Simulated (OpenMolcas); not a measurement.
# A workflow on SnHClOF2 (SMILES [OH][Sn]([F])([F])[Cl])

Aim: a single-point energy (HF/ANO-RCC-MB), then a single-point energy (CASSCF(2,2)/ANO-RCC-VDZP), then the energy along one coordinate (CASPT2(2,2)/ANO-RCC-VDZP), then the energy along one coordinate (SC-NEVPT2(2,2)/ANO-RCC-VDZP), then the energy along one coordinate (MC-PDFT[tPBE](2,2)/ANO-RCC-VDZP) of SnHClOF2. 

The results are computed with OpenMolcas 26.06.

## 1. Starting point

SnHClOF2 has 6 atoms, charge 0, and is taken as a singlet. As SMILES, `[OH][Sn]([F])([F])[Cl]`. The shape is that of a PBE0-D4/def2-TZVP optimisation. This is one conformer, not always the lowest.

Bond lengths: O1–Sn2 1.922 Å, Sn2–F3 1.884 Å, Sn2–F4 1.892 Å, Sn2–Cl5 2.279 Å, O1–H6 0.962 Å. Angles: O1–Sn2–F3 106.5°, O1–Sn2–F4 110.4°, O1–Sn2–Cl5 114.9°, F3–Sn2–F4 106.2°, F3–Sn2–Cl5 110.3°, F4–Sn2–Cl5 108.2°, Sn2–O1–H6 113.6°.

## 2. A single-point energy at HF/ANO-RCC-MB (DKH2) (run 1)

struct.xyz reads:

```xyz
6

O     -0.464000     0.283900     1.476300
Sn     0.252400    -0.175700    -0.247500
F      1.982500    -0.856500     0.056700
F     -0.743300    -1.587100    -1.019700
Cl     0.329400     1.540600    -1.744400
H     -1.315000     0.730600     1.432500
```

step1.input reads:

```
&gateway
 coord
 struct.xyz
 basis
 ANO-RCC-MB
 group
 NoSym

&seward

&scf
 prorbitals
 0

&localisation
 occupied
 freeze
 pipek-mezey

&localisation
 fileorb
 $Project.LocOrb
 virtual
 pipek-mezey
```

The run is started by

```sh
$ export MOLCAS_MEM=1860
$ pymolcas step1.input > step1.log
```

Output, shortened:

```text
--- Start Module: gateway ---
[...]
--- Stop Module: gateway /rc=_RC_ALL_IS_WELL_ ---
[...]
      Basis functions           52
[...]
       Convergence after  10 Iterations
[...]
::    Total SCF energy                              -6907.8171412184
[...]
      Total spin, S                                     0.0000000000
[...]
      Total electronic charge=   94.000000
      Total            charge=   -0.000000
[...]
      Dipole Moment (debye):
      Origin of the operator (angstrom)=    0.2696   -0.0397   -0.3998
                   X= -1.8915E+00               Y=  1.2378E+00               Z=  8.1238E-01           Total=  2.4020E+00
      Quadrupole Moment (debye*angstrom):
[...]
--- Start Module: localisation ---
[...]
--- Stop Module: localisation /rc=_RC_ALL_IS_WELL_ ---
--- Start Module: localisation ---
[...]
--- Stop Module: localisation /rc=_RC_ALL_IS_WELL_ ---
[...]
```

It took 14 s on 1 thread of Intel Xeon Platinum 8259CL at 2.50GHz (Skylake/Cascade Lake), shared host; peak memory 0.41 GiB.

## 3. A single-point energy at CASSCF(2,2)/ANO-RCC-VDZP (DKH2, RICD fitting) (run 2)

struct.xyz is that of step 2.

step2.inp reads:

```
* ClF2HOSn CASSCF

&GATEWAY
  Coord
  struct.xyz
  Basis
  ANO-RCC-MB
  Group
  NoSym

&SEWARD

&RASSCF
  FileOrb
  $CurrDir/step1.LocOrb
  Alter
  2
  1 37 47
  1 48 52
  Spin
  1
  Nactel
  2 0 0
  Inactive
  46
  Ras2
  2
  OrbListing
  Nothing
>>> COPY $Project.RunFile RUNFIL1
>>> COPY $Project.RasOrb INPORB

&GATEWAY
  Coord
  struct.xyz
  Basis
  ANO-RCC-VDZP
  Group
  NoSym
  RICD

&SEWARD
>>> COPY $Project.RunFile RUNFIL2

&EXPBAS

&RASSCF
  FileOrb
  $Project.ExpOrb
  Spin
  1
  Nactel
  2 0 0
  Inactive
  46
  Ras2
  2
  OrbListing
  Nothing
```

The run is started by

```sh
$ export MOLCAS_MEM=1860
$ pymolcas step2.inp > step2.log
```

Output, shortened:

```text
--- Start Module: gateway ---
[...]
      Basis functions           52
[...]
      Number of active orbitals                  2
[...]
      Spin quantum number                      0.0
[...]
      Active orbitals                            2
[...]
      Number of CSFs                             3
[...]
      Number of root(s) required                 1
[...]
      Convergence after 11 iterations
[...]
      printout of CI-coefficients larger than  0.05 for root  1
      energy=   -6907.835686
      conf/sym  11     Coeff  Weight
             1  20   0.99467 0.98937
             3  02  -0.10311 0.01063
      Natural orbitals and occupation numbers for root  1
      sym 1:   1.978737   0.021263
      ************************************************************************************************************************
      *                                                    Final results                                                     *
[...]
::    RASSCF root number  1 Total energy:  -6907.83568629
[...]
      Basis functions          108
[...]
      Convergence after 17 iterations
[...]
::    RASSCF root number  1 Total energy:  -6908.15545932
[...]
      Total electronic charge=   94.000000
      Total            charge=   -0.000000
[...]
```

Wall time 51 s (1 thread of Intel Xeon Platinum 8259CL at 2.50GHz (Skylake/Cascade Lake), shared host); peak memory 0.41 GiB.

## 4. An energy scan at CASPT2(2,2)/ANO-RCC-VDZP (DKH2, RICD fitting, ipea shift 0.25 Eh, pt2 variant SS) (run 3)

step3.input reads:

```
* ClF2HOSn CASPT2
>>> COPY $CurrDir/step2.RasOrb $Project.RasOrb
>>> ForEach K in (1, 2, 3, 4, 5, 6, 7, 8, 9)
&GATEWAY
Coord = $CurrDir/point$K.xyz
Basis = ANO-RCC-VDZP
Group = NoSym
RICD
&SEWARD
&RASSCF
FileOrb = $Project.RasOrb
Spin = 1
Nactel = 2 0 0
Inactive = 46
Ras2 = 2
OrbListing = Nothing
&CASPT2
Imaginary = 0.2
Frozen = 26
>>> EndDo
```

The run is started by

```sh
$ export MOLCAS_MEM=1860
$ pymolcas step3.input > step3.log
```

Output:

```text
--- Start Module: gateway ---

                                              &GATEWAY

                       available to each process: 1.9 GB of memory, 1 thread

++    Symmetry information:
      ---------------------

                    Character Table for C1

                             E
                    a        1  x, y, xy, Rz, z, xz, Ry, yz, Rx, I
--

++    Basis set information:
      ----------------------

      Basis set label: O.ANO-RCC...3S2P1D.

      Electronic valence basis set:
      ------------------
      Associated Effective Charge   8.000000 au
      Associated Actual Charge      8.000000 au
      Nuclear Model: Point charge

      Shell  nPrim  nBasis  Cartesian Spherical Contaminant
         s      14       3        X
         p       9       2        X
         d       4       1                 X

      Basis set label: SN.ANO-RCC...6S5P3D1F.

      Electronic valence basis set:
      ------------------
      Associated Effective Charge  50.000000 au
      Associated Actual Charge     50.000000 au
      Nuclear Model: Point charge

      Shell  nPrim  nBasis  Cartesian Spherical Contaminant
         s      22       6        X
         p      19       5        X
         d      13       3                 X
         f       5       1                 X

      Basis set label: F.ANO-RCC...3S2P1D.

      Electronic valence basis set:
      ------------------
      Associated Effective Charge   9.000000 au
      Associated Actual Charge      9.000000 au
      Nuclear Model: Point charge

      Shell  nPrim  nBasis  Cartesian Spherical Contaminant
         s      14       3        X
         p       9       2        X
         d       4       1                 X

      Basis set label: CL.ANO-RCC...4S3P1D.

      Electronic valence basis set:
      ------------------
      Associated Effective Charge  17.000000 au
      Associated Actual Charge     17.000000 au
      Nuclear Model: Point charge

      Shell  nPrim  nBasis  Cartesian Spherical Contaminant
         s      17       4        X
         p      12       3        X
         d       5       1                 X

      Basis set label: H.ANO-RCC...2S1P.

      Electronic valence basis set:
      ------------------
      Associated Effective Charge   1.000000 au
      Associated Actual Charge      1.000000 au
      Nuclear Model: Point charge

      Shell  nPrim  nBasis  Cartesian Spherical Contaminant
         s       8       2        X
         p       4       1        X
--

++    Molecular structure info:
      -------------------------

                    ************************************************
                    **** Cartesian Coordinates / bohr, angstrom ****
                    ************************************************

     Center  Label                x              y              z                     x              y              z
        1      O1              -1.037484       0.620820       2.781533             -0.549013       0.328524       1.471924
        2      SN2              0.316316      -0.247698      -0.475977              0.167387      -0.131076      -0.251876
        3      F3               3.585731      -1.534223       0.098878              1.897487      -0.811876       0.052324
        4      F4              -1.565285      -2.914857      -1.935223             -0.828313      -1.542476      -1.024076
        5      CL5              0.461824       2.995639      -3.304708              0.244387       1.585224      -1.748776
        6      H6              -2.484990       1.380634       2.707033             -1.315000       0.730600       1.432500

                    ***************************************
                    *    InterNuclear Distances / bohr    *
                    ***************************************

               1 O1            2 SN2           3 F3            4 F4            5 CL5           6 H6
    1 O1       0.000000
    2 SN2      3.632970        0.000000
    3 F3       5.763243        3.560152        0.000000
    4 F4       5.918393        3.575410        5.707598        0.000000
    5 CL5      6.702986        4.306057        6.470150        6.396767        0.000000
    6 H6       1.636502        4.542062        7.221670        6.391216        6.887160        0.000000

                    *******************************************
                    *    InterNuclear Distances / angstrom    *
                    *******************************************

               1 O1            2 SN2           3 F3            4 F4            5 CL5           6 H6
    1 O1       0.000000
    2 SN2      1.922485        0.000000
    3 F3       3.049777        1.883951        0.000000
    4 F4       3.131879        1.892026        3.020331        0.000000
    5 CL5      3.547067        2.278667        3.423856        3.385023        0.000000
    6 H6       0.866000        2.403556        3.821543        3.382086        3.644528        0.000000
--

            Nuclear Potential Energy            687.48228709 au

--- Stop Module: gateway /rc=_RC_ALL_IS_WELL_ ---
--- Module gateway spent 12 seconds ---

--- Start Module: seward ---

                                              &SEWARD

                       available to each process: 1.9 GB of memory, 1 thread

[... 134 lines left out ...]
      Convergence after 13 iterations
[... 12 lines left out ...]
      conf/sym  11     Coeff  Weight
[... 14 lines left out ...]
      RASSCF energy for state  1                  -6908.14292024
[... 42 lines left out ...]
      Dipole Moment (debye):
[... 133 lines left out ...]
      Imaginary shift                            0.20
[... 49 lines left out ...]
      Total energy:           -6909.2583844323
[... 294 lines left out ...]
                                         RASSCF iterations: Energy and convergence statistics
[... 22 lines left out ...]
      energy=   -6908.155458
[... 11 lines left out ...]
++    Final optimization conditions:
[... 17 lines left out ...]
      Von Neumann Entropy (Root   1) =  0.07657
[... 120 lines left out ...]
 ###    WARNING: User changed nr of frozen orbitals.                         ###
[... 89 lines left out ...]
      Reference energy:       -6908.1554580169
[... 228 lines left out ...]
      Nuclear repulsion energy =  685.89073714
[... 90 lines left out ...]
      printout of CI-coefficients larger than  0.05 for root  1
[... 9 lines left out ...]
      *                                                    Final results                                                     *
[... 19 lines left out ...]
::    RASSCF root number  1 Total energy:  -6908.14933790
[... 109 lines left out ...]
      Spin density orbitals for root   1 are written to the SPDORB.1 file
[... 99 lines left out ...]
  FINAL CASPT2 RESULT:
[... 30 lines left out ...]
::    CASPT2 Root  1     Total energy:  -6909.26720065
[... 287 lines left out ...]
      Note: transformation to natural orbitals
[... 8 lines left out ...]
      Natural orbitals and occupation numbers for root  1
[... 20 lines left out ...]
      Final state energy(ies):
[... 111 lines left out ...]
      Natural orbitals for root   1 are written to the RASORB.1 file
[... 72 lines left out ...]
 Compute H0 matrices for state    1
[... 34 lines left out ...]
      Reference weight:           0.76911
[... 301 lines left out ...]
      Convergence after 15 iterations
[... 12 lines left out ...]
      conf/sym  11     Coeff  Weight
[... 14 lines left out ...]
      RASSCF energy for state  1                  -6908.08550412
[... 42 lines left out ...]
      Dipole Moment (debye):
[... 133 lines left out ...]
      Imaginary shift                            0.20
[... 49 lines left out ...]
      Total energy:           -6909.2012680768
[... 291 lines left out ...]
                                         RASSCF iterations: Energy and convergence statistics
[... 22 lines left out ...]
      energy=   -6908.043766
[... 11 lines left out ...]
++    Final optimization conditions:
[... 17 lines left out ...]
      Von Neumann Entropy (Root   1) =  0.44956
[... 120 lines left out ...]
 ###    WARNING: User changed nr of frozen orbitals.                         ###
[... 87 lines left out ...]
      Reference energy:       -6908.0437659333
[... 226 lines left out ...]
      Nuclear repulsion energy =  681.32381124
[... 90 lines left out ...]
      printout of CI-coefficients larger than  0.05 for root  1
[... 9 lines left out ...]
      *                                                    Final results                                                     *
[... 19 lines left out ...]
::    RASSCF root number  1 Total energy:  -6908.01209281
[... 109 lines left out ...]
      Spin density orbitals for root   1 are written to the SPDORB.1 file
[... 96 lines left out ...]
  FINAL CASPT2 RESULT:
[... 30 lines left out ...]
::    CASPT2 Root  1     Total energy:  -6909.11422441
[... 287 lines left out ...]
      Note: transformation to natural orbitals
[... 8 lines left out ...]
      Natural orbitals and occupation numbers for root  1
[... 20 lines left out ...]
      Final state energy(ies):
[... 111 lines left out ...]
      Natural orbitals for root   1 are written to the RASORB.1 file
[... 72 lines left out ...]
 Compute H0 matrices for state    1
[... 32 lines left out ...]
      Reference weight:           0.77261
[... 300 lines left out ...]
      Convergence after 19 iterations
[... 12 lines left out ...]
      conf/sym  11     Coeff  Weight
[... 14 lines left out ...]
      RASSCF energy for state  1                  -6907.98659145
[... 42 lines left out ...]
      Dipole Moment (debye):
[... 61 lines left out ...]
      NBO located      1.000 non-bonded electrons on atom F3
      NBO located      1.014 non-bonded electrons on atom F3
      NBO located      1.004 non-bonded electrons on atom F3
      NBO located      1.000 non-bonded electrons on atom F4
      NBO located      1.012 non-bonded electrons on atom F4
      NBO located      0.999 non-bonded electrons on atom CL5
      NBO located      1.000 non-bonded electrons on atom CL5
      NBO located      1.000 non-bonded electrons on atom CL5
      NBO located      1.000 non-bonded electrons on atom CL5
      NBO located      1.000 non-bonded electrons on atom CL5
      NBO located      1.000 non-bonded electrons on atom CL5
      The remaining   12.664 electrons are to be considered as diffuse
--

--

      Average orbitals are written to the RASORB file
      Natural orbitals for root   1 are written to the RASORB.1 file
      Spin density orbitals for root   1 are written to the SPDORB.1 file

--- Stop Module: rasscf /rc=_RC_ALL_IS_WELL_ ---
--- Module rasscf spent 14 seconds ---

--- Start Module: caspt2 ---

                                              &CASPT2

                       available to each process: 1.9 GB of memory, 1 thread

 ###############################################################################
 ###    WARNING: User changed nr of frozen orbitals.                         ###
 ###############################################################################

++    Wave function specifications:
      -----------------------------

      Number of closed shell electrons          40
      Number of electrons in active shells       2
      Max number of holes in RAS1 space          0
      Max number of electrons in RAS3 space      0
      Number of inactive orbitals               20
      Number of active orbitals                  2
      Number of secondary orbitals              60
      Spin quantum number                      0.0
      State symmetry                             1
      Number of CSFs                             3
      Number of CASSCF root(s) available         1
      CASPT2 state passed to geometry opt.       1
      A file JOBMIX will be created
      This is a CASSCF or RASSCF reference function
--

++    Orbital specifications:
      -----------------------

      Symmetry species                           1
                                                 a
      Frozen orbitals                           26
      Inactive orbitals                         20
      Active orbitals                            2
      Secondary orbitals                        60
      Deleted orbitals                           0
      Number of basis functions                108
--

++    CASPT2 specifications:
      ----------------------

      Type of calculation                        SS-CASPT2
      Fock operator                              state-specific
      IPEA shift                                 0.25
      Real shift                                 0.00
      Imaginary shift                            0.20
      The input orbitals will be transformed to quasi-canonical
--

--------------------------------------------------------------------------------
 Estimated memory requirements:
  POLY3 :                   250070
  RHS:                     1045496
  SIGMA :                  1018600
  PRPCTL:                        0
 Available workspace:    232484812

++ CASPT2 computation for group   1

********************************************************************************
 Multi-State initialization phase begins for group   1
--------------------------------------------------------------------------------
********************************************************************************
 Compute H0 matrices for state    1
--------------------------------------------------------------------------------
--------------------------------------------------------------------------------
 H0 matrices have been computed.

********************************************************************************
  CASPT2 EQUATION SOLUTION
--------------------------------------------------------------------------------

  Total nr of CASPT2 parameters:
   Before reduction:      930920
   After  reduction:      919600

 Variance of |WF0>:       5.1124323545

 The contributions to the second order correlation energy in atomic units.
-----------------------------------------------------------------------------------------------------------------------------
  IT.      VJTU        VJTI        ATVX        AIVX        VJAI        BVAT        BJAT        BJAI        TOTAL       RNORM
-----------------------------------------------------------------------------------------------------------------------------
   1    -0.000000   -0.000043   -0.000000   -0.009352   -0.011625   -0.000122   -0.043033   -1.021412   -1.085586    0.001358
   2    -0.000000   -0.000044   -0.000000   -0.009376   -0.011630   -0.000122   -0.043122   -1.021421   -1.085715    0.000107
   3    -0.000000   -0.000044   -0.000000   -0.009377   -0.011630   -0.000122   -0.043124   -1.021421   -1.085717    0.000018
   4    -0.000000   -0.000044   -0.000000   -0.009377   -0.011630   -0.000122   -0.043123   -1.021421   -1.085716    0.000003
-----------------------------------------------------------------------------------------------------------------------------

  FINAL CASPT2 RESULT:

      Reference energy:       -6907.9865914541
      E2 (Non-variational):      -1.0857161165
      Shift correction:          -0.0040363175
      E2 (Variational):          -1.0897524340
      Total energy:           -6909.0763438880
      Residual norm:              0.0000004029
      Reference weight:           0.77412

      Contributions to the CASPT2 correlation energy
      Active & Virtual Only:         -0.0001218909
      One Inactive Excited:          -0.0524998761
      Two Inactive Excited:          -1.0330943495

++ Denominators, etc.
--------------------------------------------------------------------------------------------------------------
 Report on small energy denominators, large coefficients, and large energy contributions.
CASE  SYMM ACTIVE-MIX  NON-ACTIVE INDICES          DENOMINATOR     RHS VALUE       COEFFICIENT     CONTRIBUTION
BJAIP    1  Se1.049 In1.044 Se1.049 In1.044         1.16585211      0.03550107     -0.02959112     -0.00105052
BJAIP    1  Se1.063 In1.045 Se1.063 In1.045         2.33857978      0.06491482     -0.02755788     -0.00178892
BJAIP    1  Se1.064 In1.046 Se1.064 In1.046         2.34184186      0.06308432     -0.02674314     -0.00168707
BJAIM    1  Se1.061 In1.045 Se1.063 In1.046         2.26252436     -0.05896895      0.02586098     -0.00152500
BJAIM    1  Se1.063 In1.045 Se1.064 In1.046         2.35457877     -0.07988408      0.03368476     -0.00269088
--

   (Skipping property calculation,
    use PROP keyword to activate)
--

  Total CASPT2 energies:
::    CASPT2 Root  1     Total energy:  -6909.07634389

  A NEW JOBIPH FILE NAMED 'JOBMIX' IS PREPARED.
********************************************************************************
--- Stop Module: caspt2 /rc=_RC_ALL_IS_WELL_ ---
--- Module caspt2 spent 3 seconds ---

>>> END FOREACH

.##################.
.# Happy landing! #.
.##################.

    Timing: Wall=347.02 User=322.62 System=19.77
```

Wall time 5.8 min (1 thread of Intel Xeon Platinum 8259CL at 2.50GHz (Skylake/Cascade Lake), shared host); peak memory 0.37 GiB.

The scan, from its lowest point:

```csv
H6–O1 (Å),energy (kJ/mol)
0.866,37.0
0.962,0.0
1.058,13.8
1.203,78.4
1.395,186.9
1.636,310.9
1.924,415.4
2.309,485.3
2.886,514.9
```

(Part 1 of 3 ends here.)
